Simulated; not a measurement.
**DyMgSb3: further runs on a relaxed guess**

Aim: for this structure of DyMgSb3, compute bands, density of states and charges.

Program: an electronic-structure code. Level of theory: DFT PBE, scalar-relativistic, plane waves, PAW; 4f electrons in the core of a trivalent norm-conserving potential. These are calculated values, not measurements.

**1. Starting point**

The structure is tetragonal, space group P4mm (No. 99). The conventional cell has a = 5.694 Å, b = 5.694 Å, c = 5.615 Å, α = 90.00°, β = 90.00°, γ = 90.00°. Around Dy (site symmetry 4mm) lie 4 Sb at 3.07 Å. Mg (site symmetry 4mm) is surrounded by 6 Sb at 2.79 to 3.20 Å. Around Sb (site symmetry 4mm) lie 2 Mg at 2.79 to 2.82 Å and 4 Sb at 3.14 Å. Around Sb (site symmetry 2mm) lie 2 Dy at 3.07 Å and 2 Sb at 3.14 Å and 2 Mg at 3.20 Å.

Structure file:

```cif
data_structure
_symmetry_space_group_name_H-M 'P 1'
_symmetry_Int_Tables_number 1
_cell_length_a 5.6937
_cell_length_b 5.6937
_cell_length_c 5.6153
_cell_angle_alpha 90.000
_cell_angle_beta 90.000
_cell_angle_gamma 90.000
_cell_volume 182.04
loop_
_atom_site_label
_atom_site_type_symbol
_atom_site_fract_x
_atom_site_fract_y
_atom_site_fract_z
_atom_site_occupancy
Dy1 Dy 0.00000 0.00000 0.12805 1
Mg1 Mg 0.50000 0.50000 0.59468 1
Sb1 Sb 0.50000 0.50000 0.09777 1
Sb2 Sb 0.00000 0.50000 0.33275 1
Sb3 Sb 0.50000 0.00000 0.33275 1
```

It is the end of an earlier relaxation with the same method, from a database cell with other species swapped in; it needn't be the stable form of this composition. At a tolerance of 0.05 Å it has space group P4mm (No. 99); it has 36.41 Å³/atom, an uncorrected energy of -0.03 eV/atom over the elements.

**2. Electronic structure at the relaxed geometry**

File input.yaml:

```yaml
crystal:
  lattice:
    - [5.6937252478, 0.0, 0.0]
    - [0.0, 5.6937252478, 0.0]
    - [0.0, 0.0, 5.6152507822]
  atoms:
    - { symbol: Dy, position: [0.0, 0.0, 0.1280495114] }
    - { symbol: Mg, position: [0.5, 0.5, 0.5946826165] }
    - { symbol: Sb, position: [0.5, 0.5, 0.097769452] }
    - { symbol: Sb, position: [0.0, 0.5, 0.33274921] }
    - { symbol: Sb, position: [0.5, 0.0, 0.33274921] }
basis:
  ecutwfc: 630
kpoints:
  mp_grid: { grid: [8, 8, 8] }
  band_path:
    path:
      - [[0.0, 0.0, 0.0], [0.0, 0.5, 0.0], [0.5, 0.5, 0.0], [0.0, 0.0, 0.0], [0.0, 0.0, 0.5], [0.0, 0.5, 0.5], [0.5, 0.5, 0.5], [0.0, 0.0, 0.5]]
      - [[0.0, 0.5, 0.0], [0.0, 0.5, 0.5]]
      - [[0.5, 0.5, 0.0], [0.5, 0.5, 0.5]]
    npoints: 14
hamiltonian:
  xc: pbe
  pseudopotentials:
    kind: paw
    paw: { Dy: "pseudopotentials/pbe/nc/lanthanide_3plus/Dy.nc.paw" }
scf:
  occupations: { method: gaussian, width: 0.1 }
  n_extra_bands: 12
output:
  forces: true
  stress: true
  eigenvalues: true
  populations: true
  dos: { projected: true, de: 0.02, nscf_kmesh: { grid: [10, 10, 10] } }
  bader: true
```

Launch:

```console
dft run input.yaml --threads 1 --pin off --max-ram 2560MiB --backend cpu --events-out ev --progress --plain --runs-dir out
```

The program printed:

```text
Error: output.bader: true with hamiltonian.pseudopotentials: <unaugmented record beside PAW files> — this reads the all-electron partial waves of every species, and a norm-conserving record has none; drop the request, or put every species on PAW files
```

Wall time 0.05 s (1 thread of Arm Neoverse V2, shared host); peak memory 0.072 GiB.

The input was turned down before any cycle.

**3. Electronic structure at the relaxed geometry**

Edit input.yaml of step 2 so:

```diff
@@ -15,8 +15,2 @@
   mp_grid: { grid: [8, 8, 8] }
-  band_path:
-    path:
-      - [[0.0, 0.0, 0.0], [0.0, 0.5, 0.0], [0.5, 0.5, 0.0], [0.0, 0.0, 0.0], [0.0, 0.0, 0.5], [0.0, 0.5, 0.5], [0.5, 0.5, 0.5], [0.0, 0.0, 0.5]]
-      - [[0.0, 0.5, 0.0], [0.0, 0.5, 0.5]]
-      - [[0.5, 0.5, 0.0], [0.5, 0.5, 0.5]]
-    npoints: 14
 hamiltonian:
@@ -35,2 +29,6 @@
   dos: { projected: true, de: 0.02, nscf_kmesh: { grid: [10, 10, 10] } }
-  bader: true
+  bader: false
+  write_density: true
+  write_potential: true
+  elf: true
+  volumetric_format: npy
```

Launch:

```console
dft run input.yaml --threads 1 --pin off --max-ram 2560MiB --backend cpu --events-out ev --progress --plain --runs-dir out
```

The program printed:

```text
Warning: RAYON_NUM_THREADS=1 ignored (pool sized by the plan → 1); use --threads N
Dy: read from a norm-conserving record beside PAW files; such a site has no one-centre terms, and under a hybrid no exact exchange with its core (scaled_semilocal), whatever hamiltonian.pseudopotentials.frozen_core_exchange says
scf.n_extra_bands = 12 over 33 filled bands (N_el = 66.0): the run solves 45 bands
Engine: dft, aarch64-unknown-linux-gnu
Pseudopotentials: kind: paw
Pseudopotential: Dy, nc, valence charge 11, recommended cutoff 625.861884 eV (normal), <dir>
Pseudopotential: Mg, paw, valence charge 10, recommended cutoff 420 eV (normal), Mg.paw
Pseudopotential: Sb, paw, valence charge 15, recommended cutoff 420 eV (normal), Sb.paw
Functional definition: PBE
  parameter kappa = 0.804
  parameter beta = 0.06672455060314922
  exchange = pbe_x(kappa = kappa, mu = beta*pi^2/3)
  correlation = pbe_c(beta = beta)
Crystal: 5 atoms, lattice volume = 182.038 Å³
Basis set: ecut = 630 eV, 6571 PW (Γ), exchange–correlation on 96×96×96 points (8 copies of the dense FFT grid, shifted against one another)
Bands: 45, of which v1, the nominal top of the filled ones, is band 33 counted from 1 (32 counted from 0)
Symmetry: 8 space group operations
Space group: P4mm (ITA 99), of the structure as read, at distance tolerance 5.7e-5 Å
k-points: 75 of 512 (time reversal used)
Non-local potential: Dy, projectors of the file, l = 0: 2, l = 1: 2, l = 2: 2, l = 3: 1
Non-local potential: Mg, projectors of the file, l = 0: 3, l = 1: 2, l = 2: 1
Non-local potential: Sb, projectors of the file, l = 0: 2, l = 1: 2, l = 2: 2, l = 3: 2
PAW form: soft (Blöchl's): semilocal exchange-correlation on the pseudo side does not see the compensation charge
PAW one-centre angular grid: Mg, 110 points (default); XC on 64 Gauss nodes
PAW one-centre angular grid: Sb, 590 points (default); XC on 64 Gauss nodes
Initial density: superposition of atomic densities (chi_scale 0.1, normalization cell, long waves kept (reshape's long-wave potential 0.00 eV rms))
Initial wavefunctions: pseudopotential atomic-orbital guess
Functional: x = pbe(κ = 0.804, μ = 0.2195149727645171), c = pbe(β = 0.06672455060314922)
SCF iter   1: F=—  HF=-22559.451376 eV  |F-HF|=—  |Δ(HF+E_count)|=         —  Δρ=2.92e-2  dr2=3.40e0  ethr=3.10e-3  ⟨swp⟩=9.4  Hψ=18352  notcnv=0  defer=10
preconditioner: auto → LDOS  [metal: Δε(μ)=0.064 eV  Ē_g=7.048 eV  σ=0.100 eV  W_gap=0.33  n_scr=32 (ndim 8)  ℏωp=12.3 eV  f_vac=0.066  D(μ)=1.93/eV (n_scr^D=6)  β→1.0]
SCF iter   2: F=—  HF=-22558.753916 eV  |F-HF|=—  |Δ(HF+E_count)|=   6.97e-1  Δρ=1.34e-2  dr2=4.72e-1  ethr=3.10e-3  ⟨swp⟩=4.0  Hψ=8344  notcnv=0  defer=291
SCF iter   3: F=—  HF=-22558.592584 eV  |F-HF|=—  |Δ(HF+E_count)|=   1.61e-1  Δρ=4.80e-3  dr2=4.62e-2  ethr=7.16e-4  ⟨swp⟩=3.5  Hψ=7599  notcnv=0  defer=303
SCF iter   4: F=—  HF=-22558.574234 eV  |F-HF|=—  |Δ(HF+E_count)|=   1.83e-2  Δρ=1.29e-3  dr2=4.53e-3  ethr=6.99e-5  ⟨swp⟩=3.0  Hψ=6812  notcnv=0  defer=306
SCF iter   5: F=—  HF=-22558.573575 eV  |F-HF|=—  |Δ(HF+E_count)|=   6.60e-4  Δρ=4.64e-4  dr2=6.47e-4  ethr=6.86e-6  ⟨swp⟩=2.9  Hψ=5600  notcnv=0  defer=306
SCF iter   6: F=—  HF=-22558.573484 eV  |F-HF|=—  |Δ(HF+E_count)|=   9.06e-5  Δρ=8.56e-5  dr2=2.11e-5  ethr=9.80e-7  ⟨swp⟩=2.8  Hψ=5659  notcnv=0  defer=306
SCF iter   7: F=—  HF=-22558.573564 eV  |F-HF|=—  |Δ(HF+E_count)|=   8.04e-5  Δρ=3.15e-5  dr2=3.98e-6  ethr=3.20e-8  ⟨swp⟩=2.8  Hψ=6048  notcnv=0  defer=306
SCF iter   8: F=—  HF=-22558.573564 eV  |F-HF|=—  |Δ(HF+E_count)|=   1.35e-7  Δρ=9.15e-6  dr2=1.97e-7  ethr=6.03e-9  ⟨swp⟩=2.7  Hψ=5643  notcnv=0  defer=306
SCF iter   9: F=-22558.573565 eV  HF=-22558.573565 eV  |F-HF|=1.20e-8  |Δ(HF+E_count)|=   1.05e-7  Δρ=3.76e-6  dr2=3.37e-8  ethr=1.52e-10  ⟨swp⟩=22.1  Hψ=31765  notcnv=0
SCF 1 converged in 9 iterations: F = -22558.573565 eV  dr2 = 3.37e-8
NSCF: frozen V_eff on 126 k-points
SCF converged after 9 iterations
Free energy (F): -22558.573565 eV
Harris-Foulkes:  -22558.573565 eV  (|F-HF|=1.20e-8)
Internal energy: -22558.565836 eV  (E = F + TS)
E sigma→0 (E₀):  -22558.569700 eV
Entropy (-TS):   -0.007728 eV (-1.546 meV/atom)
Fermi energy:    7.108700 eV
--- Per-component energies (eV) ---
  E_band       = -1151.254136
  E_kinetic    = 981.336707
  E_local      = -8712.445445  (includes V_loc(G=0)·N_el)
  E_nonlocal   = 1206.968237
  E_hartree    = 3705.772368
  E_xc         = -740.012752
  E_vxc        = -524.323008  (∫ρ·V_xc dr)
  E_paw        = -14020.011181  (= ΣΔE_a)
  E_vpaw       = -1514.338955  (= ΣTr[D̂ρ^β])
  E_aug_tail   = -0.000002  (compensation charges beyond the density's cutoff)
  E_ewald      = -4980.173768
  E_smearing   = -0.007728  (= −TS)
  E_closure    = 0.000000  (closes the sum)
  Σ components = -22558.573565   (vs F -22558.573565, Δ=0.00e0)
--- Forces (eV/Å), atoms counted from 1 ---
  atom   1  Dy    -0.00000000     0.00000000     0.00005092
  atom   2  Mg     0.00000000     0.00000000     0.00065350
  atom   3  Sb    -0.00000000     0.00000000    -0.00091963
  atom   4  Sb    -0.00000000     0.00000000     0.00009398
  atom   5  Sb     0.00000000     0.00000000     0.00009398
  max |Σ_I F_I| component: 2.72e-5 eV/Å
--- Stress (GPa, compression-positive) ---
        0.002700       0.000000       0.000000
        0.000000       0.002700       0.000000
        0.000000       0.000000       0.002503
  P = ⅓ Tr σ = 0.0026 GPa (0.026 kbar)
--- Band table (eV; the first three rows and the last of 75) ---
  k-point 0: bands = ["-69.7686", "-41.9013", "-36.5337", "-36.5337", "-36.5064", "-22.2691", "-22.2655", "-22.2067", "-22.2067", "-22.2023", "-21.6663", "-21.6564", "-21.6460", "-21.6460", "-21.5886", "-21.5735", "-21.5167", "-21.5167", "-21.5129", "-21.5040", "-17.7918", "-17.5444", "-17.5444", "-4.1969", "-1.4649", "-0.5871", "2.7625", "2.7625", "4.1865", "4.2642", "5.9178", "5.9178", "6.0014", "7.5483", "7.6131", "8.4083", "8.4083", "8.4326", "9.3522", "9.3522", "10.4409", "11.1092", "11.1634", "11.1634", "11.6605"]
  k-point 1: bands = ["-69.7686", "-41.9013", "-36.5337", "-36.5337", "-36.5064", "-22.2691", "-22.2655", "-22.2067", "-22.2067", "-22.2021", "-21.6663", "-21.6564", "-21.6460", "-21.6460", "-21.5886", "-21.5735", "-21.5167", "-21.5167", "-21.5129", "-21.5039", "-17.7920", "-17.5444", "-17.5444", "-4.1778", "-1.4590", "-0.6294", "2.7840", "2.7840", "3.7049", "4.8226", "5.8894", "5.8894", "5.9092", "7.5600", "7.6500", "8.1610", "8.1610", "8.4459", "9.4945", "9.4945", "10.5023", "11.2277", "11.4429", "11.4429", "11.7861"]
  k-point 2: bands = ["-69.7686", "-41.9013", "-36.5337", "-36.5337", "-36.5065", "-22.2691", "-22.2655", "-22.2067", "-22.2067", "-22.2017", "-21.6663", "-21.6564", "-21.6460", "-21.6460", "-21.5886", "-21.5735", "-21.5167", "-21.5167", "-21.5128", "-21.5039", "-17.7924", "-17.5443", "-17.5443", "-4.1299", "-1.4447", "-0.7349", "2.8383", "2.8383", "3.3578", "5.2779", "5.7066", "5.8152", "5.8152", "7.5887", "7.7651", "7.7651", "7.8225", "8.6485", "9.6786", "9.6786", "10.5938", "11.2031", "12.0808", "12.1225", "12.1225"]
  k-point 74: bands = ["-69.7686", "-41.9012", "-36.5337", "-36.5337", "-36.5066", "-22.2697", "-22.2649", "-22.2097", "-22.2097", "-22.2024", "-21.6598", "-21.6598", "-21.6471", "-21.6401", "-21.5820", "-21.5820", "-21.5142", "-21.5120", "-21.5107", "-21.5107", "-17.7975", "-17.5474", "-17.5474", "-2.8721", "-2.0750", "-2.0750", "2.0420", "3.2672", "3.9770", "3.9770", "5.8697", "7.3300", "7.3765", "7.4829", "8.1301", "8.1301", "8.5926", "8.7656", "8.7656", "9.3332", "10.8270", "11.2600", "11.2600", "11.7466", "12.6211"]
--- Löwdin populations: 5 sites ---
  site symbol       q [e]
     0     Dy     10.4843
     1     Mg      8.8112
     2     Sb     15.3885
     3     Sb     15.5029
     4     Sb     15.5029
  spilling = 0.004701 (of n_electrons = 66.000000)
```

Run time: 4.2 min. Hardware: 1 thread of Arm Neoverse V2, shared host; peak memory 1.4 GiB.

By site:

```
atom  Löwdin electrons
 Dy1             10.48
 Mg2              8.81
 Sb3             15.39
 Sb4             15.50
 Sb5             15.50
```

The Löwdin counts miss 0.31 of the 66 electrons, which the atomic orbitals do not span, so they are no charges.

Counts of states by energy window (eV from the Fermi level), total and by projection:

```csv
from,to,total,Dy 6s,Dy 5d,Mg 3s,Sb 5s,Sb 5p
-8,-7,0.61,0.01,0.01,0.01,0.52,0.05
-7,-6,0.00,0.00,0.00,0.00,0.00,0.00
-6,-5,0.09,0.00,0.00,0.02,0.00,0.06
-5,-4,2.11,0.05,0.09,0.21,0.08,1.65
-4,-3,2.18,0.18,0.12,0.05,0.11,1.68
-3,-2,3.82,0.08,0.43,0.13,0.17,2.94
-2,-1,3.67,0.05,0.74,0.12,0.13,2.53
-1,0,2.11,0.08,0.24,0.11,0.11,1.47
0,1,4.88,0.35,1.75,0.22,0.15,1.89
1,2,5.18,0.21,3.00,0.16,0.12,1.12
2,3,4.19,0.28,1.56,0.13,0.09,1.28
3,4,3.51,0.10,0.88,0.39,0.13,0.90
```

The solved bands begin to run out at 4.6 eV, so nothing above is shown.

Below -8 eV lie 51 or so more states.

Density in a lattice plane of the grid's cell (edges 5.69 and 5.62 Å, at 0.500 of the third edge), which holds Mg and Sb.

Ten even steps from '0' (0.01 e/Å³) to '9' (25.52 e/Å³):
```
000000000000000000000000
000000000000000000000000
000000000000000000000000
000000000000000000000000
000000000000000000000000
000000000000000000000000
000000000003530000000000
000000000016961000000000
000000000014641000000000
000000000000100000000000
000000000000000000000000
321000000000000000000012
752000000000000000000025
642000000000000000000024
210000000000000000000001
000000000001110000000000
000000000013431000000000
000000000025752000000000
000000000013531000000000
000000000001110000000000
```
Columns run along the first of these edges and rows up along the second, over one cell in 24 and 20 even steps from the bottom left corner. Atoms in the plane (fractional): Mg at (0.50, 0.59), Sb at (0.50, 0.10), Sb at (0.00, 0.33).

ELF in the same plane.

Values, 12 rows by 12 columns:
```
0.11 0.10 0.13 0.36 0.60 0.55 0.50 0.55 0.60 0.36 0.13 0.10
0.03 0.04 0.08 0.27 0.60 0.77 0.79 0.77 0.60 0.27 0.08 0.04
0.11 0.10 0.12 0.22 0.29 0.11 0.09 0.11 0.29 0.22 0.12 0.10
0.49 0.43 0.34 0.28 0.06 0.32 0.40 0.32 0.06 0.28 0.34 0.43
0.67 0.67 0.61 0.43 0.05 0.43 0.23 0.43 0.05 0.43 0.61 0.67
0.40 0.45 0.60 0.52 0.12 0.19 0.36 0.19 0.12 0.52 0.60 0.45
0.05 0.21 0.40 0.46 0.32 0.20 0.13 0.20 0.32 0.46 0.40 0.21
0.00 0.07 0.33 0.39 0.42 0.60 0.64 0.60 0.42 0.39 0.33 0.07
0.05 0.20 0.35 0.41 0.47 0.41 0.37 0.41 0.47 0.41 0.35 0.20
0.36 0.39 0.46 0.45 0.38 0.17 0.02 0.17 0.38 0.45 0.46 0.39
0.55 0.52 0.40 0.44 0.37 0.06 0.00 0.06 0.37 0.44 0.40 0.52
0.38 0.31 0.24 0.42 0.42 0.27 0.10 0.27 0.42 0.42 0.24 0.31
```
Columns run along the first of these edges and rows up along the second, over one cell in 12 and 12 even steps from the bottom left corner. Atoms in the plane (fractional): Mg at (0.50, 0.59), Sb at (0.50, 0.10), Sb at (0.00, 0.33).

Both are smooth fields of the valence electrons: close to the nuclei they are not physical.

The highest ELF values outside the cores: 0.79 on the Mg–Sb line, 1.3 Å from Mg; 0.75 beside Sb, off the lines to its neighbours, 1.5 Å from Sb; 0.73 on the Sb–Dy line, 1.3 Å from Sb.

**4. Changing settings: mp_grid.grid [6, 6, 6], accuracy low**

Edit input.yaml of step 3 so:

```diff
@@ -14,3 +14,3 @@
 kpoints:
-  mp_grid: { grid: [8, 8, 8] }
+  mp_grid: { grid: [6, 6, 6] }
 hamiltonian:
@@ -22,13 +22,6 @@
   occupations: { method: gaussian, width: 0.1 }
-  n_extra_bands: 12
 output:
   forces: true
+  eigenvalues: true
   stress: true
-  eigenvalues: true
-  populations: true
-  dos: { projected: true, de: 0.02, nscf_kmesh: { grid: [10, 10, 10] } }
-  bader: false
-  write_density: true
-  write_potential: true
-  elf: true
-  volumetric_format: npy
+accuracy: low
```

Launch:

```console
dft run input.yaml --threads 1 --pin off --max-ram 2560MiB --backend cpu --events-out ev --progress --plain --runs-dir out
```

The program printed, shortened:

```text
Warning: RAYON_NUM_THREADS=1 ignored (pool sized by the plan → 1); use --threads N
Dy: read from a norm-conserving record beside PAW files; such a site has no one-centre terms, and under a hybrid no exact exchange with its core (scaled_semilocal), whatever hamiltonian.pseudopotentials.frozen_core_exchange says
[...]
[... 5 set-up lines as earlier in the session ...]
[...]
Crystal: 5 atoms, lattice volume = 182.038 Å³
Basis set: ecut = 630 eV, 6571 PW (Γ), exchange–correlation on 96×96×96 points (8 copies of the dense FFT grid, shifted against one another)
[...]
SCF iter   9: F=-22558.579600 eV  HF=-22558.579600 eV  |F-HF|=2.22e-8  |Δ(HF+E_count)|=   1.62e-7  Δρ=4.13e-6  dr2=4.21e-8  ethr=1.52e-10  ⟨swp⟩=15.0  Hψ=8615  notcnv=0
[...]
SCF converged after 9 iterations
Free energy (F): -22558.579600 eV
[...]
E sigma→0 (E₀):  -22558.573852 eV
Entropy (-TS):   -0.011497 eV (-2.299 meV/atom)
Fermi energy:    7.126965 eV
[...]
--- Forces (eV/Å), atoms counted from 1 ---
  atom   1  Dy    -0.00000000     0.00000000    -0.04272245
  atom   2  Mg     0.00000000     0.00000000     0.06234658
  atom   3  Sb    -0.00000000     0.00000000    -0.14512112
  atom   4  Sb     0.00000000     0.00000000     0.06283647
  atom   5  Sb     0.00000000     0.00000000     0.06283647
[...]
--- Stress (GPa, compression-positive) ---
       -0.368212       0.000000       0.000000
        0.000000      -0.368212       0.000000
        0.000000       0.000000       0.597110
  P = ⅓ Tr σ = -0.0464 GPa (-0.464 kbar)
--- Band table (eV; the first three rows and the last of 40) ---
[...]
```

It took 39 s on 1 thread of Arm Neoverse V2, shared host; peak memory 0.64 GiB.

```
    run     ending  energy change  pressure (GPa)  gap (eV)  force (eV/Å)  cycles     time
 step 3  converged              0             0.0      0.00          0.00       9  4.2 min
variant  converged  -1.2 meV/atom             0.0      0.00          0.15       9     39 s
```

Changing the k-point mesh and accuracy level moves the energy by -1.2 meV/atom, and the largest force goes from 0.00 to 0.15 eV/Å.

**5. Results**

| quantity | value |
| --- | --- |
| gap | none (metal) |
| states at the Fermi level | 1.98 per eV per cell |

What this shows: There is no gap at this level. Of the projected weight within 0.25 eV of the Fermi level, the largest part is Sb 5p (63 %) and Dy 5d (16 %). Spin-orbit coupling is left out, which matters for the bands of Dy, Sb. The lanthanide's 4f electrons sit in the core of its potential, so it is trivalent by construction and shows no f bands or moments.
